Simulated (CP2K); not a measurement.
**AM1 run of CH5Al2NOS (SMILES [H]/N=C/[O][Al]([AlH2])[SH])**

Aim: the vertical singlet–triplet gap of CH5Al2NOS at AM1, from 2 runs. 

The calculation is run with CP2K 2026.2.

3 further runs of the same task are left out: 2 that didn't finish, 1 set aside as unsound or not needed.

## Step 1: The system as given

CH5Al2NOS has 11 atoms, charge 0, and is taken as a singlet. As SMILES, `[H]/N=C/[O][Al]([AlH2])[SH]`. Geometry: a rough force-field guess. This is one conformer, not always the lowest.

Bond lengths: N1–C2 1.296 Å, C2–O3 1.423 Å, O3–Al4 1.877 Å, Al4–Al5 2.440 Å, Al4–S6 2.304 Å, N1–H7 1.024 Å, C2–H8 1.061 Å, Al5–H9 1.651 Å, Al5–H10 1.578 Å, S6–H11 1.420 Å. Some angles: N1–C2–O3 123.7°, C2–O3–Al4 123.6°, O3–Al4–Al5 124.8°, O3–Al4–S6 116.5°, Al5–Al4–S6 118.4°, N1–C2–H8 116.0°, O3–C2–H8 120.3°, C2–N1–H7 124.6°, Al4–Al5–H9 119.8°, Al4–Al5–H10 121.5°.

## Step 2: Energy and forces at AM1

job.inp reads:

```
&FORCE_EVAL
  METHOD Quickstep
  &DFT
    CHARGE 0
    MULTIPLICITY 1
    ! Quickstep
    &QS
      METHOD AM1
      EPS_DEFAULT 1.0E-10
      &SE
        &COULOMB
          CUTOFF [angstrom] 50
          RC_RANGE [angstrom] 0
        &END COULOMB
        &EXCHANGE
          CUTOFF [angstrom] 50
          RC_RANGE [angstrom] 0
        &END EXCHANGE
      &END SE
    &END QS
    &POISSON
      PERIODIC NONE
      POISSON_SOLVER ANALYTIC
    &END POISSON
    &SCF
      SCF_GUESS ATOMIC
      EPS_SCF 1.0E-06
      MAX_SCF 100
      &DIAGONALIZATION
        ALGORITHM STANDARD
      &END DIAGONALIZATION
      &MIXING
        METHOD DIRECT_P_MIXING
        ALPHA 0.4
      &END MIXING
    &END SCF
    &PRINT
      &MOMENTS
        PERIODIC F
        REFERENCE COM
        MAX_MOMENT 1
      &END MOMENTS
      &MO ON
        ENERGIES T
        OCCUPATION_NUMBERS T
        NDIGITS 6
        &EACH
          QS_SCF 0
        &END EACH
        ADD_LAST NUMERIC
      &END MO
      &HIRSHFELD OFF
      &END HIRSHFELD
    &END PRINT
  &END DFT
  &SUBSYS
    ! vacuum box
    &CELL
      ABC [angstrom] 12.5 13.8 13.6
      PERIODIC NONE
    &END CELL
    &COORD
      UNIT bohr
      N      1.7727521    -1.3961297     3.3296974
      C      0.3263557    -3.1734171     2.4628801
      O     -1.0227198    -2.9988064     0.1436192
      Al    -0.8539672    -0.1916182    -2.0178496
      Al     1.3781773     3.7303194    -1.0707188
      S     -3.2611004    -0.3802129    -5.6419663
      H      2.6896472    -1.4562230     5.0330966
      H      0.2698529    -4.8626433     3.5398350
      H      2.9967277     3.9935582     1.5824567
      H      1.2765100     6.0680996    -2.9183041
      H     -5.4486473     0.5591700    -4.4036288
    &END COORD
    &TOPOLOGY
      &CENTER_COORDINATES
      &END CENTER_COORDINATES
    &END TOPOLOGY
  &END SUBSYS
  ! extra output
  &PRINT
    &FORCES ON
    &END FORCES
  &END PRINT
&END FORCE_EVAL

&GLOBAL
  PROJECT job
  RUN_TYPE ENERGY_FORCE
  PRINT_LEVEL MEDIUM
&END GLOBAL
```

Command:

```
OMP_NUM_THREADS=1 cp2k.psmp -i job.inp > job.out 2>&1
```

Output, shortened:

```text
CP2K| version string:                                       CP2K version 2026.2
[...]
 GLOBAL| Method name                                                        CP2K
[...]
 GLOBAL| Run type                                                   ENERGY_FORCE
[...]
                             - Atoms:                                         11
[...]
                             - Spherical basis functions:                     29
[...]
 Number of electrons:                                                         32
[...]
     1 P_Mix/Diag. 0.40E+00    0.0     0.72274434       -30.6740302894 -3.07E+01
[...]
    21 DIIS/Diag.  0.94E-07    0.0     0.00000032       -37.3511522855 -7.74E-13
  *** SCF run converged in    21 steps ***
  Core-core repulsion energy [eV]:                           2041.09275708506902
  Core Hamiltonian energy [eV]:                             -1629.53363686109446
  Two-electron integral energy [eV]:                        -2855.87132510034007
  Electronic energy [eV]:                                   -3057.46929941126427
  Total energy [eV]:                                        -1016.37654232619559
  Atomic reference energy [eV]:                              1016.84255499641006
  Heat of formation [kcal/mol]:                                10.74650832319758
[...]
 SE_DIPOLE| Moment [Debye]         -0.38037224      -0.12931536      -3.29797664
 SE_DIPOLE| Derivative [a.u.]       0.00000000       0.00000000       0.00000000
 ENERGY| Total FORCE_EVAL ( QS ) energy [hartree]            -37.351152285528286
 FORCES| Atomic forces [hartree/bohr]
 FORCES|   Atom     x               y               z               |f|
 FORCES|      1 -1.05663518E-02  1.19312543E-02 -1.55042909E-02   2.22347848E-02
 FORCES|      2  1.15585518E-02  5.76839284E-02 -3.54310047E-02   6.86759915E-02
 FORCES|      3  3.42546284E-02  4.23507098E-02  1.67342122E-02   5.69824188E-02
 FORCES|      4  1.40907575E-02 -4.77654203E-02  7.01394858E-02   8.60211154E-02
 FORCES|      5  2.27507864E-02  2.65112658E-02  1.88845232E-02   3.97123497E-02
 FORCES|      6 -2.78670205E-02  3.86420818E-03  5.67460357E-04   2.81393843E-02
 FORCES|      7 -1.71864829E-02 -1.35745548E-02 -2.30878969E-02   3.18228647E-02
 FORCES|      8 -2.26073466E-02 -4.04229187E-02 -1.38199013E-03   4.63358865E-02
 FORCES|      9 -2.51212234E-02 -4.10764472E-03 -4.10615888E-02   4.83115171E-02
 FORCES|     10  5.05909559E-04 -2.72516557E-02  2.06151902E-02   3.41744751E-02
 FORCES|     11  2.01877914E-02 -9.21917221E-03 -1.04741003E-02   2.45407179E-02
 FORCES| Sum     2.11636264E-16 -8.46545056E-16 -1.02348685E-15
 FORCES| Total atomic force                                       1.34497352E-15
[...]
```

Run time: 1 s. Hardware: 1 thread of Intel Xeon 6975P-C (Granite Rapids), shared host; peak memory 0.19 GiB.

## Step 3: The triplet

Changes to job.inp since step 2:

```diff
@@ -3,5 +3,4 @@
   &DFT
-    CHARGE 0
-    MULTIPLICITY 1
-    ! Quickstep
+    MULTIPLICITY 3
+    SPIN_POLARIZED T
     &QS
@@ -27,3 +26,4 @@
       EPS_SCF 1.0E-06
-      MAX_SCF 100
+      MAX_SCF 150
+      ADDED_MOS 2
       &DIAGONALIZATION
@@ -56,5 +56,4 @@
   &SUBSYS
-    ! vacuum box
     &CELL
-      ABC [angstrom] 12.5 13.8 13.6
+      ABC 12.5 13.8 13.6
       PERIODIC NONE
@@ -80,3 +79,2 @@
   &END SUBSYS
-  ! extra output
   &PRINT
@@ -88,3 +86,3 @@
 &GLOBAL
-  PROJECT job
+  PROJECT_NAME job
   RUN_TYPE ENERGY_FORCE
```

Command:

```
OMP_NUM_THREADS=1 cp2k.psmp -i job.inp -o job.out
```

Output, shortened:

```text
CP2K| version string:                                       CP2K version 2026.2
[...]
 GLOBAL| Method name                                                        CP2K
[...]
 GLOBAL| Run type                                                   ENERGY_FORCE
[...]
                             - Atoms:                                         11
[...]
                             - Spherical basis functions:                     29
[...]
 Number of electrons:                                                         17
[...]
     1 P_Mix/Diag. 0.40E+00    0.0     0.50465887       -30.6740302894 -3.07E+01
[...]
    65 DIIS/Diag.  0.20E-06    0.0     0.00000062       -37.2953894277  1.04E-12
  *** SCF run converged in    65 steps ***
  Core-core repulsion energy [eV]:                           2041.09275708506902
  Core Hamiltonian energy [eV]:                             -1605.63889535628209
  Two-electron integral energy [eV]:                        -2900.62603905128344
  Electronic energy [eV]:                                   -3055.95191488192404
  Total energy [eV]:                                        -1014.85915779685502
  Atomic reference energy [eV]:                              1016.84255499641006
  Heat of formation [kcal/mol]:                                45.73822961382684
[...]
 SE_DIPOLE| Moment [Debye]          2.02972591       0.73047327       0.61590435
 SE_DIPOLE| Derivative [a.u.]       0.00000000       0.00000000       0.00000000
 ENERGY| Total FORCE_EVAL ( QS ) energy [hartree]            -37.295389427700172
[...]
```

It took 1.1 s on 1 thread of Intel Xeon 6975P-C (Granite Rapids), shared host; peak memory 0.19 GiB.

## Step 4: Results

At AM1:

| quantity | value |
| --- | --- |
| singlet: total energy | -37.35115 Eh |
| singlet: dipole moment | 3.32 D |
| singlet: HOMO energy | -8.76 eV |
| singlet: heat of formation at this unrelaxed shape | 10.7 kcal/mol |
| singlet: largest force on an atom | 4.423 eV/Å |
| triplet: total energy | -37.29539 Eh |
| triplet: dipole moment | 2.24 D |
| triplet: HOMO energy (highest over α and β) | -7.19 eV |
| triplet: LUMO energy (lowest over α and β) | -2.49 eV |
| triplet: heat of formation at this unrelaxed shape | 45.7 kcal/mol |
| triplet: largest force on an atom | 4.572 eV/Å |
| vertical energy of the triplet above the singlet | 1.517 eV |

What this shows: At this shape the triplet lies 1.52 eV (35 kcal/mol) above the singlet. The largest force (singlet) is 4.42 eV/Å: the shape isn't a stationary point for this species at this level.
